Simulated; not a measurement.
# ZnNi: one candidate structure

Aim: relax ZnNi from this start, NaTl (B32) type (Fd-3m, No. 227), and see where it ends.

Method: DFT r2SCAN, scalar-relativistic, plane waves, PAW.

### Step 1. The starting structure

It takes space group Fd-3m (No. 227, cubic). Conventional cell: a = 5.886 Å, b = 5.886 Å, c = 5.886 Å, α = 90.00°, β = 90.00°, γ = 90.00°. Zn (site symmetry -43m) has 4 Zn at 2.55 Å and 4 Ni at 2.55 Å as nearest neighbours. Around Ni (site symmetry -43m) lie 4 Zn at 2.55 Å and 4 Ni at 2.55 Å.

Coordinates:

```
CELL_PARAMETERS angstrom
0.00000 2.94315 2.94315
2.94315 0.00000 2.94315
2.94315 2.94315 0.00000
ATOMIC_POSITIONS crystal
Zn 0.50000 0.50000 0.50000
Zn 0.75000 0.75000 0.75000
Ni 0.00000 0.00000 0.00000
Ni 0.25000 0.25000 0.25000
```

### Step 2. A first look at the start

input.yaml reads:

```yaml
crystal:
  lattice:
    - [0.0, 2.9431489802, 2.9431489802]
    - [2.9431489802, 0.0, 2.9431489802]
    - [2.9431489802, 2.9431489802, 0.0]
  atoms:
    - { symbol: Zn, position: [0.5, 0.5, 0.5] }
    - { symbol: Zn, position: [0.75, 0.75, 0.75] }
    - { symbol: Ni, position: [0.0, 0.0, 0.0], spin: 2.0 }
    - { symbol: Ni, position: [0.25, 0.25, 0.25], spin: 2.0 }
basis:
  ecutwfc: 500
kpoints:
  mp_grid: { grid: [6, 6, 6] }
hamiltonian:
  xc: r2scan
scf:
  occupations: { method: gaussian, width: 0.1 }
  lower_state_search: "off"
output:
  forces: true
  stress: true
  eigenvalues: true
  populations: true
magnetization:
  spin_polarized: true
```

On the command line:

```
$ dft run input.yaml --threads 1 --pin off --max-ram 2560MiB --backend cpu --events-out ev --progress --plain --runs-dir out
```

The program printed, shortened:

```text
Warning: RAYON_NUM_THREADS=1 ignored (pool sized by the plan → 1); use --threads N
[...]
Pseudopotentials: kind: paw
Pseudopotential: Zn, paw, valence charge 12, recommended cutoff 500 eV (meta_gga), Zn.paw
Pseudopotential: Ni, paw, valence charge 18, recommended cutoff 500 eV (meta_gga), Ni.paw
Functional definition: r2SCAN
[...]
Crystal: 4 atoms, lattice volume = 50.988 Å³
Basis set: ecut = 500 eV, 1291 PW (Γ), exchange–correlation on 128×128×128 points (64 copies of the dense FFT grid, shifted against one another)
Bands: 39, of which v1, the nominal top of the filled ones, is band 30 counted from 1 (29 counted from 0)
Symmetry: 48 space group operations
[...]
Fermi energy:    13.927291 eV
[...]
--- Forces (eV/Å), atoms counted from 1 ---
  atom   1  Zn     0.00000000    -0.00000000     0.00000000
  atom   2  Zn     0.00000000    -0.00000000    -0.00000000
  atom   3  Ni     0.00000000    -0.00000000     0.00000000
  atom   4  Ni     0.00000000     0.00000000     0.00000000
[...]
--- Stress (GPa, compression-positive) ---
      -11.591504      -0.000000       0.000000
       -0.000000     -11.591504       0.000000
       -0.000000      -0.000000     -11.591504
  P = ⅓ Tr σ = -11.5915 GPa (-115.915 kbar)
--- Band table (eV; the first three rows and the last of 32) ---
[...]
--- Löwdin populations: 4 sites ---
  site symbol       q [e]    m [muB]
     0     Zn     11.1917     0.0000
     1     Zn     11.1917     0.0000
     2     Ni     18.1267     0.0004
     3     Ni     18.1267     0.0004
  spilling = 0.022720 (of n_electrons = 60.000000)
```

Run time: 39 s. Hardware: 1 thread of Arm Neoverse V1, shared host; peak memory 0.51 GiB.

By site:

```
atom  Löwdin electrons
 Zn1             11.19
 Zn2             11.19
 Ni3             18.13
 Ni4             18.13
```

The Löwdin counts miss 1.36 of the 60 electrons, which the atomic orbitals do not span, so they are no charges.

The probe gives pressure -11.6 GPa, largest force 0.00 eV/Å, gap on this mesh none (metal). With stress or forces this large, a rough relaxation on a coarse mesh goes ahead of the careful one.

(Part 1 of 3 ends here.)
